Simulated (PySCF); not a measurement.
# C3H13GeNSi: a tour of settings, part 2 of 2

PySCF 2.14.0. Atoms count from 0.

## (5) Indirect couplings: OPBE/cc-pVDZ

Job settings and geometry (Å):

```
{"job": {"kind": "j", "xc": "OPBE", "basis": "cc-pVDZ", "grid": 1}, "charge": 0, "multiplicity": 1}
C     -0.815182     1.436423    -0.501674
C     -1.157402    -0.034756    -0.306611
C     -2.574968    -0.195710     0.228240
Ge     0.167604    -0.904629     0.922466
N      1.814400    -1.170618     0.178290
Si     2.918936     0.038934    -0.377556
H     -1.504852     1.904035    -1.204235
H      0.197765     1.549563    -0.884896
H     -0.882560     1.967331     0.447158
H     -1.094347    -0.538038    -1.277883
H     -2.823954    -1.248958     0.347587
H     -3.296666     0.254135    -0.453046
H     -2.671716     0.289597     1.198184
H     -0.277390    -2.282501     1.366087
H      0.411701    -0.060366     2.148034
H      1.913942    -2.059768    -0.286661
H      4.217067    -0.630124    -0.481153
H      2.552255     0.591879    -1.693921
H      2.895562     1.102821     0.624129
```

With the program's defaults for keys left out, this is: OPBE/cc-pVDZ indirect spin-spin coupling, non-relativistic, gas phase.

Standard output:

```text
final grid: 66624 points
cycle   1  E = -2543.7327318208  dE = -3.861e-01  |g| = 6.590e-01  |ddm| = 7.869e+00
cycle   2  E = -2543.5061988710  dE =  2.265e-01  |g| = 1.144e+00  |ddm| = 3.081e+00
cycle   3  E = -2543.8393403094  dE = -3.331e-01  |g| = 1.482e-01  |ddm| = 1.885e+00
cycle   4  E = -2543.8445440074  dE = -5.204e-03  |g| = 5.603e-02  |ddm| = 3.144e-01
cycle   5  E = -2543.8452974676  dE = -7.535e-04  |g| = 1.623e-02  |ddm| = 1.094e-01
cycle   6  E = -2543.8453611859  dE = -6.372e-05  |g| = 5.839e-03  |ddm| = 3.514e-02
cycle   7  E = -2543.8453700224  dE = -8.836e-06  |g| = 7.487e-04  |ddm| = 1.039e-02
cycle   8  E = -2543.8453701805  dE = -1.582e-07  |g| = 1.458e-04  |ddm| = 2.079e-03
cycle   9  E = -2543.8453701861  dE = -5.564e-09  |g| = 4.820e-05  |ddm| = 5.229e-04
cycle  10  E = -2543.8453701867  dE = -6.071e-10  |g| = 1.564e-05  |ddm| = 1.425e-04
converged SCF energy = -2543.8453701867

Indirect spin-spin couplings (Hz)
  i      j    bonds     total        FC       PSO       DSO        SD
  0 C    1 C    1     40.185    40.334    -0.434     0.285         -
  0 C    2 C    2     -1.449    -1.320    -0.158     0.030         -
  0 C    4 N    3      0.068     0.065    -0.008     0.008     0.003
  0 C    5 Si   4     -0.269    -0.276     0.007    -0.015     0.015
  0 C    6 H    1    125.060   123.463     0.785     0.811         -
  0 C    7 H    1    122.892   121.200     0.786     0.906         -
  0 C    8 H    1    123.130   121.472     0.769     0.889         -
  0 C    9 H    2     -2.765    -2.938     0.129     0.044         -
  0 C   10 H    3      8.498     8.611     0.274    -0.388         -
  0 C   11 H    3      2.407     2.314     0.017     0.077         -
  0 C   12 H    3      1.806     1.698     0.012     0.096         -
  0 C   13 H    3      2.588     3.209     0.128    -0.749         -
  0 C   14 H    3      0.826     0.792    -0.006     0.041         -
  0 C   15 H    4     -0.168    -0.005     0.146    -0.310         -
  0 C   16 H    5      0.290     0.464     0.057    -0.231         -
  0 C   17 H    5      0.674     0.571    -0.098     0.200         -
  0 C   18 H    5      0.277     0.192    -0.061     0.146         -
  1 C    2 C    1     39.957    40.104    -0.426     0.279         -
  1 C    4 N    2     -0.246    -0.198     0.040     0.028    -0.116
  1 C    5 Si   3      0.425     0.411     0.002     0.010     0.002
  1 C    6 H    2     -2.134    -2.413     0.224     0.055         -
  1 C    7 H    2     -1.622    -1.890     0.112     0.156         -
  1 C    8 H    2     -2.654    -2.941     0.145     0.143         -
  1 C    9 H    1    131.546   129.460     0.651     1.434         -
  1 C   10 H    2     -1.543    -1.803     0.149     0.111         -
  1 C   11 H    2     -2.207    -2.489     0.236     0.047         -
  1 C   12 H    2     -2.645    -2.927     0.156     0.126         -
  1 C   13 H    2      5.476     6.070    -0.051    -0.543         -
  1 C   14 H    2      6.281     6.835    -0.043    -0.511         -
  1 C   15 H    3     -0.917    -0.707     0.070    -0.280         -
  1 C   17 H    4      0.490     0.397    -0.042     0.135         -
  2 C    4 N    3     -0.512    -0.580     0.027     0.048    -0.007
  2 C    6 H    3      2.409     2.318     0.025     0.066         -
  2 C    7 H    3      8.977     9.078     0.273    -0.374         -
  2 C    8 H    3      1.981     1.864     0.016     0.101         -
  2 C    9 H    2     -2.951    -3.104     0.127     0.026         -
  2 C   10 H    1    121.931   120.264     0.834     0.833         -
  2 C   11 H    1    125.317   123.744     0.787     0.786         -
  2 C   12 H    1    122.700   121.043     0.801     0.856         -
  2 C   13 H    3      0.272     0.258     0.001     0.013         -
  2 C   14 H    3     -0.595    -0.440     0.037    -0.192         -
  2 C   15 H    4     -0.326    -0.088     0.096    -0.334         -
  2 C   16 H    5      0.185     0.353     0.092    -0.260         -
  4 N    5 Si   1     14.644    16.317    -1.998     0.061     0.263
  4 N    9 H    3      0.006     0.005     0.018    -0.019     0.001
  4 N   11 H    4     -0.688    -0.785    -0.045     0.148    -0.007
  4 N   12 H    4      0.166    -0.015    -0.022     0.201     0.001
  4 N   13 H    2     -1.561    -1.769     0.010     0.175     0.023
  4 N   14 H    2     -3.438    -3.626    -0.002     0.179     0.011
  4 N   15 H    1    -65.732   -61.957    -2.722    -0.645    -0.408
  4 N   16 H    2     -2.179    -2.202    -0.003     0.003     0.022
  4 N   17 H    2     -0.988    -1.005    -0.038     0.043     0.012
  4 N   18 H    2     -2.669    -2.680     0.012    -0.014     0.013
  5 Si  13 H    3     -7.291    -7.607    -0.112     0.479    -0.052
  5 Si  14 H    3     -0.481    -0.572     0.017     0.046     0.028
  5 Si  15 H    2      2.344     1.587     0.634     0.191    -0.068
  5 Si  16 H    1   -180.342  -180.563     0.920    -0.270    -0.430
  5 Si  17 H    1   -172.275  -172.470     0.875    -0.295    -0.385
  5 Si  18 H    1   -182.400  -182.550     0.895    -0.318    -0.427
  6 H    7 H    2    -12.089   -12.041     2.025    -2.073         -
  6 H    8 H    2    -11.724   -11.640     2.022    -2.106         -
  6 H    9 H    3      2.724     2.305     0.314     0.105         -
  6 H   10 H    4     -0.658    -0.371     1.086    -1.373         -
  6 H   11 H    4      0.269    -0.292    -0.845     1.407         -
  6 H   13 H    4      2.384     3.778     0.775    -2.169         -
  6 H   14 H    4     -0.895    -0.416     0.768    -1.246         -
  6 H   15 H    5     -0.552    -0.017     0.692    -1.227         -
  6 H   16 H    6     -0.361     0.195     0.419    -0.975         -
  6 H   17 H    6      0.324     0.098     0.143     0.083         -
  7 H    8 H    2    -11.729   -11.901     1.969    -1.796         -
  7 H    9 H    3      2.065     1.459     0.270     0.336         -
  7 H   10 H    4      1.310     1.762     1.239    -1.692         -
  7 H   11 H    4     -0.650    -0.401     1.066    -1.316         -
  7 H   12 H    4     -0.570    -0.303     1.062    -1.330         -
  7 H   13 H    4     -2.154     0.402     0.537    -3.093         -
  7 H   15 H    5     -0.292     0.026     0.367    -0.686         -
  7 H   16 H    6     -0.667     0.109     0.003    -0.780         -
  7 H   17 H    6      1.092    -0.142    -1.322     2.556         -
  7 H   18 H    6      0.890     0.091    -0.805     1.603         -
  8 H    9 H    3      8.896     9.410     1.841    -2.355         -
  8 H   10 H    4     -0.581    -0.283     1.097    -1.396         -
  8 H   12 H    4      0.532    -0.268    -0.871     1.671         -
  8 H   13 H    4     -1.927     0.231     0.456    -2.614         -
  8 H   14 H    4      1.217     0.031    -0.677     1.862         -
  8 H   15 H    5     -0.942     0.007     0.782    -1.731         -
  8 H   16 H    6     -0.670    -0.016     0.320    -0.973         -
  8 H   18 H    6      0.567     0.096    -0.290     0.761         -
  9 H   10 H    3      2.072     1.538     0.321     0.212         -
  9 H   11 H    3      2.779     2.388     0.342     0.048         -
  9 H   12 H    3      9.147     9.684     1.856    -2.394         -
  9 H   13 H    3     -1.679    -0.692     0.193    -1.179         -
  9 H   14 H    3      0.584     3.558     0.854    -3.828         -
  9 H   15 H    4      0.159     0.010    -0.199     0.348         -
  9 H   16 H    5     -0.561     0.007     0.214    -0.782         -
  9 H   17 H    5      0.525     0.021    -0.351     0.855         -
  9 H   18 H    5     -0.416     0.012     0.276    -0.704         -
 10 H   11 H    2    -11.972   -11.820     2.107    -2.259         -
 10 H   12 H    2    -11.708   -11.759     2.073    -2.022         -
 10 H   13 H    4      1.152     0.018    -0.651     1.785         -
 10 H   14 H    4     -1.011     0.090     0.328    -1.429         -
 10 H   15 H    5     -0.612    -0.023     0.162    -0.752         -
 10 H   16 H    6     -0.612    -0.019     0.320    -0.913         -
 10 H   17 H    6     -0.338    -0.006     0.336    -0.668         -
 10 H   18 H    6     -0.582     0.006     0.374    -0.962         -
 11 H   12 H    2    -11.760   -11.636     2.062    -2.186         -
 11 H   13 H    4     -0.838    -0.356     0.739    -1.221         -
 11 H   14 H    4     -0.489     0.227     0.745    -1.460         -
 11 H   15 H    5     -0.669    -0.090     0.562    -1.141         -
 11 H   16 H    6     -0.383     0.108     0.392    -0.883         -
 11 H   18 H    6     -0.297     0.005     0.397    -0.700         -
 12 H   13 H    4     -0.152     0.027     0.072    -0.250         -
 12 H   14 H    4      0.658     0.122    -0.425     0.962         -
 12 H   15 H    5     -1.068     0.025     0.581    -1.674         -
 12 H   16 H    6     -0.620     0.017     0.343    -0.979         -
 12 H   17 H    6     -0.296     0.029     0.356    -0.681         -
 12 H   18 H    6     -0.255     0.002     0.137    -0.394         -
 13 H   14 H    2     -0.625     3.147     0.404    -4.176         -
 13 H   15 H    3      2.248     1.862    -0.119     0.505         -
 13 H   16 H    4     -0.359     0.599     0.404    -1.362         -
 13 H   17 H    4     -1.539     0.049     0.444    -2.032         -
 13 H   18 H    4     -1.943    -0.027     0.407    -2.323         -
 14 H   15 H    3      2.506     5.363     1.225    -4.082         -
 14 H   16 H    4     -0.926    -0.198     0.315    -1.042         -
 14 H   17 H    4     -0.797     0.075     0.289    -1.161         -
 14 H   18 H    4      1.428     0.134    -0.453     1.747         -
 15 H   16 H    3      1.768     1.385     0.083     0.299         -
 15 H   17 H    3     -1.111    -0.818     0.519    -0.813         -
 15 H   18 H    3      6.042     7.429     1.374    -2.761         -
 16 H   17 H    2      3.937     5.337     0.468    -1.867         -
 16 H   18 H    2     -3.210    -1.545     0.502    -2.168         -
 17 H   18 H    2      2.200     3.516     0.425    -1.741         -
```

Run time: 27 s. Hardware: 1 thread of Arm Neoverse V2, shared host; peak memory 0.65 GiB.

This basis has no tight s functions, so the Fermi-contact terms are rough.

Couplings of 1 Hz or more, nine at most for each number of bonds, with means over like pairs (isotopes 13C, 1H, 15N, 29Si):

```
   pair  bonds  J (Hz)  Fermi contact (Hz)
Si5–H16      1  -178.3              -178.5
  C1–H9      1   131.5               129.5
  C0–H6      1   123.5               121.9
 N4–H15      1   -65.7               -62.0
  C0–C1      1    40.1                40.2
 N4–Si5      1    14.6                16.3
  H6–H7      2   -11.8               -11.8
 C1–H13      2     5.9                 6.5
  C0–H9      2    -2.9                -3.0
 N4–H13      2    -2.5                -2.7
Si5–H15      2     2.3                 1.6
  C1–H6      2    -2.1                -2.4
 N4–H16      2    -1.9                -2.0
  C0–C2      2    -1.4                -1.3
  H6–H9      3     4.6                 4.5
 C0–H10      3     4.3                 4.3
Si5–H13      3    -3.9                -4.1
H13–H15      3     2.4                 3.6
H15–H16      3     2.2                 2.7
```

The spin-dipole term was solved for some atoms only; pairs without it lack that part.

The response was solved for the nuclei of C, H, N, Si alone, so couplings that need other nuclei can be missing.

Quadrupole couplings from the field gradients of the same density:

```
atom  isotope  eQq/h (MHz)     η
 Ge3     73Ge        -33.6  0.25
  N4      14N       -3.793  0.29
```

## (6) TDDFT and polarisability: TPSS/def2-SVPD

Settings changed since step 5:

```diff
@@ -1,2 +1,2 @@
-{"job": {"kind": "j", "xc": "OPBE", "basis": "cc-pVDZ", "grid": 1}, "charge": 0, "multiplicity": 1}
+{"job": {"kind": "uv", "xc": "TPSS", "basis": "def2-SVPD", "nstates": 12, "ntriplets": 2, "tda": true, "grid": 0, "scf": {"max_cycle": 88}}, "charge": 0, "multiplicity": 1}
 C     -0.815182     1.436423    -0.501674
```

Method: TPSS/def2-SVPD.

Standard output:

```text
NotImplementedError: meta-GGA kernel
```

Run time: 21 s. Hardware: 1 thread of Arm Neoverse V2, shared host; peak memory 0.79 GiB.

**What went wrong.** This response code has no terms for the kinetic-energy density, so it refuses meta-GGA functionals here. The remedy is to take a GGA or a hybrid, or another code.

## (7) Comparing the runs: electronic excitations

Excitations and ground-state properties, with basis size and wall time:

```
                                 run  lowest singlet (eV)  brightest (eV)      f  gap (eV)  α (Å³)  μ (D)  functions  time
                         BP86/6-31G*                 5.27            5.27  0.009      5.14   12.94   1.29        132  22 s
wB97X/def2-SVPD in dimethylsulfoxide                 6.26            7.49  0.045     11.19   20.28   1.72        246  46 s
```

## (8) Summary of results

The summary covers parts 1 to 2.

| quantity | value |
| --- | --- |
| lowest singlet (BP86/6-31G*) | 5.27 eV (235 nm), f = 0.009 |
| largest coupling of the table (OPBE/cc-pVDZ) | 1J(Si,H) Si5–H16, -178.3 Hz |
| range of the lowest singlet | 5.27 to 6.26 eV |
| property runs in this session | 5, of which 1 failed and 1 gave unsound results |

Single values in the summary come from the first run of each kind that ended normally (BP86/6-31G*; OPBE/cc-pVDZ), which need not be the best level. The lowest singlet, at 5.27 eV, is HOMO→LUMO 0.99 and is weak. In the run at OPBE/cc-pVDZ, the largest coupling of the table is Si5–H16 (mean over like pairs), -178.3 Hz, of which the Fermi-contact term gives -178.5 Hz. Couplings across rotatable bonds belong to this one conformer; where others are populated, the observed values are averages. The lowest singlet runs from 5.27 eV (BP86/6-31G*) to 6.26 eV (wB97X/def2-SVPD in dimethylsulfoxide), while the orbital gap spans 5.14 to 11.19 eV. The lowest state need not be the same one in every run. The runs solved for a few states only, so the brightest column depends on that window. Spin-orbit coupling is left out, which matters for shieldings and couplings at and beside the heavy atoms. Couplings from bases without tight functions are rough.
